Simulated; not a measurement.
# TiO2: the cost of one run

Method: DFT PBE, scalar-relativistic, plane waves, PAW.

### Step 1. The starting structure

Symmetry: P4/mmm, No. 123, tetragonal system. Conventional cell: a = 3.453 Å, b = 3.453 Å, c = 19.000 Å, α = 90.00°, β = 90.00°, γ = 90.00°. Ti (site symmetry 4/mmm) is surrounded by 2 O at 2.28 Å. Around O (site symmetry 4mm) lie 1 Ti at 2.28 Å.

As a file:

```
CELL_PARAMETERS angstrom
3.45276 0.00000 0.00000
0.00000 3.45276 0.00000
0.00000 0.00000 19.00000
ATOMIC_POSITIONS crystal
Ti 0.00000 0.00000 0.50000
O 0.00000 0.00000 0.62021
O 0.00000 0.00000 0.37979
```

The cell is invented: species swapped into a sheet modelled on a layer of HgO2, with Ti on the Hg sites. Its size is a rough estimate.

Only a and b are periodic; c spans vacuum, so the box's volume, pressure and space group aren't properties of the sheet.

### Step 2. Probe: one point on a coarse mesh

File input.yaml:

```yaml
crystal:
  lattice:
    - [3.45275837, 0.0, 0.0]
    - [0.0, 3.45275837, 0.0]
    - [0.0, 0.0, 19.0]
  atoms:
    - { symbol: Ti, position: [0.0, 0.0, 0.5], spin: 1.0 }
    - { symbol: O, position: [0.0, 0.0, 0.62021071] }
    - { symbol: O, position: [0.0, 0.0, 0.37978929] }
  periodic: [true, true, false]
basis:
  ecutwfc: 420
kpoints:
  mp_grid: { grid: [6, 6, 1] }
hamiltonian:
  xc: pbe
scf:
  occupations: { method: gaussian, width: 0.1 }
  lower_state_search: "off"
output:
  forces: true
  stress: true
  eigenvalues: true
  populations: true
magnetization:
  spin_polarized: true
```

On the command line:

```
$ dft run input.yaml --threads 1 --pin off --max-ram 2048MiB --backend cpu --events-out ev --progress --plain --runs-dir out
```

**Question.** How long does this run take on 1 thread of AMD EPYC 7R43 (Zen 3), shared host, and how much memory does it need?

About 21 s, with a peak of 0.63 GiB.
